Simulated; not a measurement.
**Rb2PtO6 (element-swapped structure): how the settings move a single-point run**

Aim: see which settings change the result for Rb2PtO6 (element-swapped structure), by how much, and at what cost.

Method: reference: DFT r2SCAN, plane waves, PAW, scalar-relativistic, no spin polarisation.

## (1) The structure to begin with

The structure is triclinic, space group P1 (No. 1). Conventional cell: a = 5.683 Å, b = 5.789 Å, c = 5.947 Å, α = 63.47°, β = 64.50°, γ = 64.86°. Rb (site symmetry 1) is surrounded by 12 O at 2.77 to 3.24 Å. O (site symmetry 1) is surrounded by 1 Pt at 1.97 Å. O (site symmetry 1) is surrounded by 1 Pt at 2.14 Å and 2 Rb at 2.82 to 2.90 Å. O (site symmetry 1) is surrounded by 1 Pt at 2.06 Å. O (site symmetry 1) is surrounded by 1 Pt at 2.02 Å and 2 Rb at 2.57 to 2.77 Å. O (site symmetry 1) is surrounded by 3 Rb at 2.16 to 3.14 Å and 1 Pt at 2.40 Å. O (site symmetry 1) has 1 Pt at 1.69 Å as nearest neighbours. Only part of the 9 independent sites is listed.

Structure file:

```xyz
9
Lattice="-0.2513 4.1730 4.0050 4.0501 -0.2259 3.9796 4.1501 4.2476 -0.3259" Properties=species:S:1:pos:R:3 pbc="T T T"
Rb    2.3035    1.9581    2.2813
Rb    5.9506    6.0747    5.8480
O     4.1925    4.1427    1.7525
O     4.0222    4.0180    5.9897
O     1.7349    4.1627    4.2960
O     6.1771    4.1481    3.4635
O     3.7845    1.9563    3.8537
O     4.0406    6.5523    3.8723
Pt    3.8462    8.2251    3.7879
```

## (2) Reference

Contents of input.yaml:

```yaml
crystal:
  lattice:
    - [-0.25130764, 4.17304161, 4.00496478]
    - [4.05011784, -0.22590327, 3.97956141]
    - [4.1500655, 4.24758589, -0.32585093]
  atoms:
    - { symbol: Rb, position: [0.248097, 0.342864, 0.235479] }
    - { symbol: Rb, position: [0.755293, 0.769086, 0.729018] }
    - { symbol: O, position: [0.232091, 0.269161, 0.761598] }
    - { symbol: O, position: [0.744339, 0.776988, 0.255989] }
    - { symbol: O, position: [0.812746, 0.27766, 0.196289] }
    - { symbol: O, position: [0.217126, 0.717432, 0.801429] }
    - { symbol: O, position: [0.271682, 0.713924, 0.23163] }
    - { symbol: O, position: [0.787155, 0.244911, 0.782279] }
    - { symbol: Pt, position: [0.995837, 0.028211, 0.959557] }
kpoints:
  mp_grid: { grid: [4, 4, 4], shift: [0.0, 0.0, 0.5] }
magnetization:
  spin_polarized: false
scf:
  occupations: { method: fermi_dirac }
hamiltonian:
  pseudopotentials: { kind: paw }
  xc: r2scan
basis:
  ecutwfc: 500
output:
  forces: true
  stress: true
  eigenvalues: true
```

On the command line:

```
$ dft run input.yaml --threads 1 --pin off --max-ram 2560MiB --backend cpu --events-out ev --progress --plain --runs-dir out
```

The program printed (excerpt; [...] marks lines left out):

```text
Warning: RAYON_NUM_THREADS=1 ignored (pool sized by the plan → 1); use --threads N
[...]
Pseudopotentials: kind: paw
Pseudopotential: Rb, paw, valence charge 9, recommended cutoff 500 eV (meta_gga), Rb.paw
Pseudopotential: O, paw, valence charge 6, recommended cutoff 500 eV (meta_gga), O.paw
Pseudopotential: Pt, paw, valence charge 18, recommended cutoff 500 eV (meta_gga), Pt.paw
Functional definition: r2SCAN
[...]
Crystal: 9 atoms, lattice volume = 151.309 Å³
Basis set: ecut = 500 eV, 3855 PW (Γ), exchange–correlation on 180×180×180 points (64 copies of the dense FFT grid, shifted against one another)
Bands: 45, of which v1, the nominal top of the filled ones, is band 36 counted from 1 (35 counted from 0)
Symmetry: 1 space group operations
Space group: P1 (ITA 1), of the structure as read, at distance tolerance 5.3e-5 Å
k-points: 32 of 64 (time reversal used)
[...]
SCF iter   1: F=—  HF=-22487.282412 eV  |F-HF|=—  |Δ(HF+E_count)|=         —  Δρ=3.00e-2  dr2=9.67e-1  dr2_τ=3.08e-1  ethr=1.77e-3  ⟨swp⟩=7.0  Hψ=6343  notcnv=0  defer=23
[...]
SCF iter  11: F=-22487.327193 eV  HF=-22487.327193 eV  |F-HF|=7.13e-8  |Δ(HF+E_count)|=   2.70e-9  Δρ=6.14e-6  dr2=8.02e-8  dr2_τ=2.79e-9  ethr=1.39e-10  ⟨swp⟩=10.1  Hψ=6494  notcnv=0
[...]
SCF converged after 11 iterations
Free energy (F): -22487.327193 eV
[...]
E sigma→0 (E₀):  -22487.129971 eV
Entropy (-TS):   -0.394442 eV (-43.827 meV/atom)
Fermi energy:    3.756191 eV
[...]
--- Forces (eV/Å), atoms counted from 1 ---
  atom   1  Rb    -1.80936344     0.57443294    -2.15688580
  atom   2  Rb     0.04355656    -0.41982216    -0.14434316
  atom   3  O     -0.75008685     0.74377297    -2.18722514
  atom   4  O     -0.54737344    -0.66214310     3.02385033
  atom   5  O     -2.16008325     0.64751555    -0.73248989
  atom   6  O      3.23654807    -0.77329821     1.19310335
  atom   7  O      2.14218350    -1.60502102     2.30125682
  atom   8  O     -0.25918878    -4.66058865    -0.47759594
[...]
--- Stress (GPa, compression-positive) ---
       -8.989258       2.550190       0.753610
        2.550192       5.081770       1.941658
        0.753610       1.941652      -8.061029
  P = ⅓ Tr σ = -3.9895 GPa (-39.895 kbar)
--- Band table (eV; the first three rows and the last of 32) ---
[...]
```

It took 1.8 min on 1 thread of Arm Neoverse N1, shared host; peak memory 0.86 GiB.

## (3) Changing settings: mixing.algorithm msr1, mixing.beta 0.05, ecutwfc 600 eV

input.yaml, as its differences from that of step 2:

```diff
@@ -21,2 +21,3 @@
   occupations: { method: fermi_dirac }
+  mixing: { algorithm: msr1, beta: 0.05 }
 hamiltonian:
@@ -25,3 +26,3 @@
 basis:
-  ecutwfc: 500
+  ecutwfc: "600 eV"
 output:
@@ -30 +31,5 @@
   eigenvalues: true
+  write_density: true
+  write_potential: true
+  elf: true
+  volumetric_format: npy
```

On the command line:

```
$ dft run input.yaml --threads 1 --pin off --max-ram 2560MiB --backend cpu --events-out ev --progress --plain --runs-dir out
```

The program printed (excerpt; [...] marks lines left out):

```text
Warning: RAYON_NUM_THREADS=1 ignored (pool sized by the plan → 1); use --threads N
[...]
[... 5 set-up lines as earlier in the session ...]
[...]
Crystal: 9 atoms, lattice volume = 151.309 Å³
Basis set: ecut = 600 eV, 5073 PW (Γ), exchange–correlation on 192×192×192 points (64 copies of the dense FFT grid, shifted against one another)
Bands: 45, of which v1, the nominal top of the filled ones, is band 36 counted from 1 (35 counted from 0)
[... 2 set-up lines as earlier in the session ...]
k-points: 32 of 64 (time reversal used)
[...]
SCF converged after 13 iterations
Free energy (F): -22487.347303 eV
[...]
E sigma→0 (E₀):  -22487.150058 eV
Entropy (-TS):   -0.394489 eV (-43.832 meV/atom)
Fermi energy:    3.755696 eV
[...]
--- Forces (eV/Å), atoms counted from 1 ---
  atom   1  Rb    -1.80925832     0.57444115    -2.15580081
  atom   2  Rb     0.04392396    -0.42005091    -0.14428849
  atom   3  O     -0.75005369     0.74401157    -2.18751440
  atom   4  O     -0.54744345    -0.66270087     3.02442009
  atom   5  O     -2.16058011     0.64709582    -0.73297009
  atom   6  O      3.23715978    -0.77261545     1.19293362
  atom   7  O      2.14158892    -1.60559700     2.30044992
  atom   8  O     -0.25985428    -4.65376071    -0.47803227
[...]
--- Stress (GPa, compression-positive) ---
       -8.992977       2.551853       0.754887
        2.551853       5.065712       1.943053
        0.754890       1.943052      -8.064889
  P = ⅓ Tr σ = -3.9974 GPa (-39.974 kbar)
--- Band table (eV; the first three rows and the last of 32) ---
[...]
```

Wall time 3.2 min (1 thread of Arm Neoverse N1, shared host); peak memory 0.99 GiB.

Changing the mixing and cutoff moves the energy by -2.2 meV/atom. More plane waves (600 against 500 eV) lower the energy, so the reference carries about that much basis error.

## (4) Variant: eigensolver.kind davidson, basis.precision f64

input.yaml, as its differences from that of step 2:

```diff
@@ -21,2 +21,3 @@
   occupations: { method: fermi_dirac }
+  eigensolver: { kind: davidson }
 hamiltonian:
@@ -26,2 +27,3 @@
   ecutwfc: 500
+  precision: f64
 output:
```

On the command line:

```
$ dft run input.yaml --threads 1 --pin off --max-ram 2560MiB --backend cpu --events-out ev --progress --plain --runs-dir out
```

The program printed (excerpt; [...] marks lines left out):

```text
Warning: RAYON_NUM_THREADS=1 ignored (pool sized by the plan → 1); use --threads N
[...]
[... 5 set-up lines as earlier in the session ...]
[...]
Crystal: 9 atoms, lattice volume = 151.309 Å³
Basis set: ecut = 500 eV, 3855 PW (Γ), exchange–correlation on 180×180×180 points (64 copies of the dense FFT grid, shifted against one another)
Bands: 45, of which v1, the nominal top of the filled ones, is band 36 counted from 1 (35 counted from 0)
[... 2 set-up lines as earlier in the session ...]
k-points: 32 of 64 (time reversal used)
[...]
SCF converged after 12 iterations
Free energy (F): -22487.327193 eV
[...]
E sigma→0 (E₀):  -22487.129972 eV
Entropy (-TS):   -0.394441 eV (-43.827 meV/atom)
Fermi energy:    3.756163 eV
[...]
--- Forces (eV/Å), atoms counted from 1 ---
  atom   1  Rb    -1.80927298     0.57449900    -2.15682904
  atom   2  Rb     0.04354496    -0.41984759    -0.14437246
  atom   3  O     -0.75005681     0.74376909    -2.18719397
  atom   4  O     -0.54736832    -0.66214742     3.02382757
  atom   5  O     -2.16002213     0.64753524    -0.73249168
  atom   6  O      3.23650204    -0.77330416     1.19309894
  atom   7  O      2.14219202    -1.60511107     2.30128575
  atom   8  O     -0.25920886    -4.66063505    -0.47759682
[...]
--- Stress (GPa, compression-positive) ---
       -8.989481       2.550215       0.753505
        2.550217       5.082196       1.941718
        0.753514       1.941717      -8.061023
  P = ⅓ Tr σ = -3.9894 GPa (-39.894 kbar)
--- Band table (eV; the first three rows and the last of 32) ---
[...]
```

It took 3.7 min on 1 thread of Arm Neoverse N1, shared host; peak memory 0.87 GiB.

With the changed solver and arithmetic precision the energy agrees within 0.5 meV/atom. Cost: 12 SCF cycles against 11, 3.7 min against 1.8 min.

## (5) Changed: symmetry.detect false, ecutrho_ratio 6

input.yaml, as its differences from that of step 2:

```diff
@@ -15,2 +15,3 @@
     - { symbol: Pt, position: [0.995837, 0.028211, 0.959557] }
+  symmetry: { detect: false }
 kpoints:
@@ -26,2 +27,3 @@
   ecutwfc: 500
+  ecutrho_ratio: 6
 output:
```

On the command line:

```
$ dft run input.yaml --threads 1 --pin off --max-ram 2560MiB --backend cpu --events-out ev --progress --plain --runs-dir out
```

The program printed (excerpt; [...] marks lines left out):

```text
Warning: RAYON_NUM_THREADS=1 ignored (pool sized by the plan → 1); use --threads N
[...]
[... 5 set-up lines as earlier in the session ...]
[...]
Crystal: 9 atoms, lattice volume = 151.309 Å³
Basis set: ecut = 500 eV, 3855 PW (Γ), exchange–correlation on 216×216×216 points (64 copies of the dense FFT grid, shifted against one another)
Bands: 45, of which v1, the nominal top of the filled ones, is band 36 counted from 1 (35 counted from 0)
[... 1 set-up line as earlier in the session ...]
k-points: 32 of 64 (time reversal used)
[...]
SCF converged after 11 iterations
Free energy (F): -22487.327184 eV
[...]
E sigma→0 (E₀):  -22487.129963 eV
Entropy (-TS):   -0.394442 eV (-43.827 meV/atom)
Fermi energy:    3.756191 eV
[...]
--- Forces (eV/Å), atoms counted from 1 ---
  atom   1  Rb    -1.80936698     0.57443186    -2.15688730
  atom   2  Rb     0.04355634    -0.41981948    -0.14434538
  atom   3  O     -0.75008652     0.74376945    -2.18722381
  atom   4  O     -0.54737402    -0.66214705     3.02384758
  atom   5  O     -2.16008171     0.64751710    -0.73248566
  atom   6  O      3.23654745    -0.77329956     1.19310370
  atom   7  O      2.14218409    -1.60501777     2.30125685
  atom   8  O     -0.25919217    -4.66059842    -0.47759607
[...]
--- Stress (GPa, compression-positive) ---
       -8.989262       2.550188       0.753603
        2.550189       5.081801       1.941650
        0.753602       1.941646      -8.061034
  P = ⅓ Tr σ = -3.9895 GPa (-39.895 kbar)
--- Band table (eV; the first three rows and the last of 32) ---
[...]
```

It took 2.2 min on 1 thread of Arm Neoverse N1, shared host; peak memory 1.2 GiB.

Changing the use of symmetry and numerical grids hardly moves the energy: 0.0 meV/atom.

## (6) Changing settings: occupations.method gaussian, occupations.width 0.05

input.yaml, as its differences from that of step 2:

```diff
@@ -20,3 +20,3 @@
 scf:
-  occupations: { method: fermi_dirac }
+  occupations: { method: gaussian, width: 0.05 }
 hamiltonian:
```

On the command line:

```
$ dft run input.yaml --threads 1 --pin off --max-ram 2560MiB --backend cpu --events-out ev --progress --plain --runs-dir out
```

The program printed (excerpt; [...] marks lines left out):

```text
Warning: RAYON_NUM_THREADS=1 ignored (pool sized by the plan → 1); use --threads N
[...]
[... 5 set-up lines as earlier in the session ...]
[...]
Crystal: 9 atoms, lattice volume = 151.309 Å³
Basis set: ecut = 500 eV, 3855 PW (Γ), exchange–correlation on 180×180×180 points (64 copies of the dense FFT grid, shifted against one another)
Bands: 45, of which v1, the nominal top of the filled ones, is band 36 counted from 1 (35 counted from 0)
[... 2 set-up lines as earlier in the session ...]
k-points: 32 of 64 (time reversal used)
[...]
SCF converged after 13 iterations
Free energy (F): -22487.140910 eV
[...]
E sigma→0 (E₀):  -22487.135377 eV
Entropy (-TS):   -0.011066 eV (-1.230 meV/atom)
Fermi energy:    3.759438 eV
[...]
--- Forces (eV/Å), atoms counted from 1 ---
  atom   1  Rb    -1.71812906     0.49462678    -2.06998832
  atom   2  Rb     0.03692093    -0.44023595    -0.14960675
  atom   3  O     -0.84144355     0.75852193    -2.23064765
  atom   4  O     -0.61053610    -0.66209439     3.06621214
  atom   5  O     -2.19027366     0.70848531    -0.79442662
  atom   6  O      3.26426930    -0.72424986     1.18324514
  atom   7  O      2.05557623    -1.51400864     2.26470000
  atom   8  O     -0.31239059    -4.62920044    -0.46292904
[...]
--- Stress (GPa, compression-positive) ---
       -9.646839       2.696724       0.260843
        2.696720       4.875108       1.975809
        0.260839       1.975808      -8.833780
  P = ⅓ Tr σ = -4.5352 GPa (-45.352 kbar)
--- Band table (eV; the first three rows and the last of 32) ---
[...]
```

It took 2.1 min on 1 thread of Arm Neoverse N1, shared host; peak memory 0.86 GiB.

Changing the smearing moves the energy by -0.6 meV/atom (σ→0 values), and the pressure goes from -4.0 to -4.5 GPa and the largest force goes from 6.21 to 6.07 eV/Å. Cost: 13 SCF cycles against 11.

## (7) Side by side

```tsv
run	ending	energy change	pressure (GPa)	gap (eV)	force (eV/Å)	cycles	time
reference	converged	0	-4.0	0.02	6.21	11	1.8 min
1: mixing.algorithm msr1, mixing.beta 0.05, ecutwfc 600 eV	converged	-2.2 meV/atom	-4.0	0.02	6.20	13	3.2 min
2: eigensolver.kind davidson, basis.precision f64	converged	0.0 meV/atom	-4.0	0.02	6.21	12	3.7 min
3: symmetry.detect false, ecutrho_ratio 6	converged	0.0 meV/atom	-4.0	0.02	6.21	11	2.2 min
4: occupations.method gaussian, occupations.width 0.05	converged	-0.6 meV/atom (σ→0)	-4.5	0.00	6.07	13	2.1 min
```

Times don't compare one to one where runs were asked for different outputs or read a saved state (see the inputs); cycles may leave out searches for a lower state.

Residual by cycle in the longest SCF loop of each run; runs are numbered as in the table. The quantity is the density residual dr2, in eV.

```tsv
cycle	reference	run 1	run 2	run 3	run 4
1	0.967	0.968	0.934	0.967	1.36
2	1.65	0.821	1.6	1.73	12.3
3	0.0873	0.395	0.0896	0.0908	0.84
4	0.0164	0.296	0.0155	0.0173	0.219
5	0.00742	0.011	0.00638	0.00789	0.017
6	8.8e-4	0.00333	8.6e-4	9.7e-4	0.00317
8	2.1e-5	1.5e-4	2.0e-5	2.1e-5	2.2e-4
9	1.0e-6	1.6e-5	2.1e-6	8.8e-7	1.5e-5
10	3.6e-7	7.0e-6	1.0e-6	3.0e-7	7.2e-6
11	8.0e-8	1.9e-6	1.5e-7	8.1e-8	1.1e-6
12	-	2.9e-7	1.2e-8	-	5.0e-7
13	-	5.7e-8	-	-	2.8e-8
```

**Reading.** The pressure spans -4.5 to -4.0 GPa over the reference and the converged variants.

